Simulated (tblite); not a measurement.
# CH7N3Si (SMILES NC1(N)N[SiH2]1) at 3 levels

We compute a comparison of 3 runs (GFN2-xTB, GFN1-xTB, IPEA1-xTB) of CH7N3Si. 

The results are computed with tblite 0.8.0.

5 further runs of the same task are left out: 1 that didn't finish, 4 set aside as unsound or not needed.

## 1. The system as given

CH7N3Si: 12 atoms, total charge 0, spin state singlet. As SMILES, `NC1(N)N[SiH2]1`. The coordinates come from a PBE0-D4/def2-TZVP relaxation. This is one conformer, not always the lowest.

Bond lengths: N1–C2 1.435 Å, C2–N3 1.433 Å, C2–N4 1.493 Å, C2–Si5 1.846 Å, N4–Si5 1.735 Å, N1–H6 1.018 Å, N1–H7 1.013 Å, N3–H8 1.012 Å, N3–H9 1.018 Å, N4–H10 1.013 Å, Si5–H11 1.480 Å, Si5–H12 1.482 Å. Some angles: N1–C2–N3 114.3°, N1–C2–N4 112.3°, N1–C2–Si5 115.3°, N3–C2–N4 117.0°, N3–C2–Si5 125.2°, N4–C2–Si5 61.5°, C2–N4–Si5 69.3°, C2–Si5–N4 49.2°, C2–N1–H6 110.0°, C2–N1–H7 109.4°.

## 2. The energy at GFN2-xTB (run 1)

xtb_job.py reads:

```python
"""GFN2-xTB single point with ASE"""
import json
import numpy as np
from ase.io.zmatrix import parse_zmatrix
from tblite.ase import TBLite
from ase.units import Debye

mol = parse_zmatrix("""
N
C 1 1.434601
N 2 1.433043 1 114.2536
N 2 1.492808 3 116.97856 1 134.10582
Si 4 1.734527 2 69.29768 3 117.40421
H 1 1.018033 2 109.96373 3 65.44857
H 1 1.012785 6 106.87232 2 118.60256
H 3 1.012192 2 111.14524 1 170.48527
H 3 1.018326 8 106.81227 2 -119.70169
H 4 1.012617 2 114.59156 3 -126.25208
H 5 1.479697 4 121.4061 10 -4.49229
H 5 1.48197 11 113.10005 4 -143.82107
""")
start = mol.get_positions()

mol.calc = TBLite(method="GFN2-xTB", verbosity=0)
print(f"E: {mol.get_potential_energy():.6f} eV")
print(f"Dipole: {np.linalg.norm(mol.get_dipole_moment()) / Debye:.4f} D")
for a, q in zip(mol, mol.get_charges()):
    print(f"{a.symbol}{a.index + 1} {q:+.4f}")
json.dump(dict(energy=mol.get_potential_energy(), forces=mol.get_forces().tolist(), dipole=mol.get_dipole_moment().tolist(), charges=mol.get_charges().tolist(),
               symbols=mol.get_chemical_symbols(), start=start.tolist(), final=mol.positions.tolist()), open("results.json", "w"))
```

Launch:

```
python xtb_job.py
```

The program printed:

```text
E: -439.542621 eV
Dipole: 0.5171 D
N1 -0.3642
C2 +0.1173
N3 -0.3664
N4 -0.3891
Si5 +0.4451
H6 +0.1431
H7 +0.1484
H8 +0.1433
H9 +0.1439
H10 +0.1407
H11 -0.0781
H12 -0.0838
```

Run time: 0.46 s. Hardware: 1 thread of Arm Neoverse V2, shared host.

## 3. A single-point energy at GFN1-xTB (run 2)

calc.py reads:

```python
import json
import numpy as np
from tblite.interface import Calculator
from tblite.interface import symbols_to_numbers

geometry = """
N     -0.698000     1.342500    -0.217500
C      0.086900     0.193800     0.132500
N      1.188300     0.476900     1.004500
N      0.362400    -0.683200    -1.043700
Si    -0.791200    -1.425500     0.017800
H     -0.139900     1.989200    -0.771300
H     -0.967600     1.834500     0.625700
H      1.613600    -0.376400     1.344400
H      1.910000     0.982800     0.494400
H      0.087600    -0.290500    -1.935700
H     -2.237500    -1.426600    -0.294800
H     -0.338000    -2.672700     0.677600
"""
lines = [l.split() for l in geometry.strip().splitlines()]
symbols = [l[0] for l in lines]
numbers = np.array(symbols_to_numbers(symbols))
positions = np.array([l[1:4] for l in lines], float) / 0.52917721

xtb = Calculator("GFN1-xTB", numbers, positions, charge=0, uhf=0)
sp = xtb.singlepoint()

print(f"Energy: {sp.get('energy') * 2625.4996:.8f} kJ/mol")
eps = np.atleast_2d(sp.get("orbital-energies")) * 27.211386
occ = np.atleast_2d(sp.get("orbital-occupations"))
filled = occ.sum(axis=0) if eps.shape[0] == 1 else occ[0]
homo = np.nonzero(filled > 0.5)[0].max()
print("  MO   occupation   energy/eV")
for i in range(max(0, homo - 4), min(eps.shape[1], homo + 5)):
    print(f"{i + 1:4d} {filled[i]:10.4f} {eps[0, i]:12.4f}")
mu = sp.get("dipole") * 2.541746
print(f"|mu|: {np.linalg.norm(mu):.4f} D, components " + " ".join(f"{c:.4f}" for c in mu))
q = sp.get("charges")
print("Charges:", " ".join(f"{s}{i + 1}={c:+.4f}" for i, (s, c) in enumerate(zip(symbols, q))))
out = {k: np.asarray(sp.get(k)).tolist() for k in ("energy", "gradient", "charges", "dipole", "orbital-energies", "orbital-occupations")}
out.update(symbols=symbols, positions=(positions * 0.529177210903).tolist())
json.dump(out, open("results.json", "w"))
```

Launch:

```
python calc.py
```

The program printed:

```text
------------------------------------------------------------
  cycle        total energy    energy error   density error
------------------------------------------------------------
      1     -17.20010928487  -1.7362232E+01   6.0586994E-01
      2     -17.31837195515  -1.1826267E-01   3.0151014E-01
      3     -17.32219095127  -3.8189961E-03   9.6824133E-02
      4     -17.32257590891  -3.8495764E-04   2.2134880E-02
      5     -17.32343261595  -8.5670704E-04   8.2394385E-03
      6     -17.32355288227  -1.2026633E-04   7.9806195E-04
      7     -17.32355399731  -1.1150359E-06   2.1339554E-04
      8     -17.32355401802  -2.0711550E-08   1.1192337E-04
      9     -17.32355404004  -2.2019879E-08   5.4248741E-05
     10     -17.32355404522  -5.1751776E-09   7.5458963E-06
------------------------------------------------------------

 total:                                   0.005 sec
Energy: -45482.98421629 kJ/mol
  MO   occupation   energy/eV
  11     2.0000     -12.4841
  12     2.0000     -11.8199
  13     2.0000     -11.1495
  14     2.0000     -10.8962
  15     2.0000     -10.0323
  16     0.0000      -5.6372
  17     0.0000      -4.4646
  18     0.0000      -4.2845
  19     0.0000      -3.0643
|mu|: 1.1611 D, components 0.7191 0.6984 -0.5858
Charges: N1=-0.4897 C2=+0.2957 N3=-0.5028 N4=-0.4671 Si5=+0.2713 H6=+0.1946 H7=+0.1978 H8=+0.1963 H9=+0.1930 H10=+0.2150 H11=-0.0519 H12=-0.0524
```

It took 0.12 s on 1 thread of Arm Neoverse V2, shared host.

## 4. The charge distribution at IPEA1-xTB (run 3)

xtb_job.py reads:

```python
import json
import numpy as np
from tblite.interface import Calculator
from tblite.interface import symbols_to_numbers

geometry = """
N     -0.698000     1.342500    -0.217500
C      0.086900     0.193800     0.132500
N      1.188300     0.476900     1.004500
N      0.362400    -0.683200    -1.043700
Si    -0.791200    -1.425500     0.017800
H     -0.139900     1.989200    -0.771300
H     -0.967600     1.834500     0.625700
H      1.613600    -0.376400     1.344400
H      1.910000     0.982800     0.494400
H      0.087600    -0.290500    -1.935700
H     -2.237500    -1.426600    -0.294800
H     -0.338000    -2.672700     0.677600
"""
lines = [l.split() for l in geometry.strip().splitlines()]
symbols = [l[0] for l in lines]
numbers = np.array(symbols_to_numbers(symbols))
positions = np.array([l[1:4] for l in lines], float) / 0.5291772

def run(charge, uhf):
    tb = Calculator("IPEA1-xTB", numbers, positions, charge=charge, uhf=uhf)
    tb.set("verbosity", 0)
    tb.add("spin-polarization", 1.0)
    return tb.singlepoint()

states = [[0, 0], [0, 2], [0, 4]]  # charge, unpaired electrons
runs = [run(q, n) for q, n in states]
e = np.array([x.get('energy') for x in runs])
for (q, n), x in zip(states, e):
    print(f"charge {q:+d}, {n} unpaired: E = {x:.8f} Eh, relative {(x - e[0]) * 627.5095:.4f} kcal/mol")
out = {k: np.asarray(runs[0].get(k)).tolist() for k in ("energy", "gradient", "charges", "dipole", "orbital-energies", "orbital-occupations")}
out.update(symbols=symbols, positions=(positions * 0.529177210903).tolist(), state_energies=e.tolist(), state_charges=[x.get("charges").tolist() for x in runs])
json.dump(out, open("results.json", "w"))
```

Launch:

```
python xtb_job.py
```

The program printed:

```text
charge +0, 0 unpaired: E = -19.66778361 Eh, relative 0.0000 kcal/mol
charge +0, 2 unpaired: E = -19.50846738 Eh, relative 99.9725 kcal/mol
charge +0, 4 unpaired: E = -19.29336489 Eh, relative 234.9513 kcal/mol
```

It took 0.14 s on 1 thread of Arm Neoverse V2, shared host.

Atomic charges (e):

```csv
atom,Mulliken
N1,-0.324
C2,+0.123
N3,-0.337
N4,-0.310
Si5,+0.173
H6,+0.149
H7,+0.149
H8,+0.142
H9,+0.145
H10,+0.169
H11,-0.039
H12,-0.040
```

## 5. All runs side by side

```csv
run,level,task,spin polarization,energy (Eh),dipole moment (D),largest force (eV/Å),wall time
1,GFN2-xTB,energy,–,-16.152893,0.52,1.465,0.46 s
2,GFN1-xTB,energy,–,-17.323554,1.16,1.846,0.12 s
3,IPEA1-xTB,properties,1,-19.667784,1.31,2.096,0.14 s
```

## 6. Results

| quantity | value |
| --- | --- |
| run 3: total energy | -19.66778 Eh |
| run 3: dipole moment | 1.31 D |
| run 3: HOMO energy | -10.25 eV |
| run 3: LUMO energy | -5.86 eV |
| run 3: HOMO–LUMO gap | 4.39 eV |
| run 3: largest force on an atom | 2.096 eV/Å |

In words: The dipole moment (its size) runs from 0.52 D (GFN2-xTB) to 1.31 D (IPEA1-xTB). Force-field and semi-empirical energies have zeros of their own, so their totals don't compare. All runs together took 0.72 s, the longest 0.46 s.
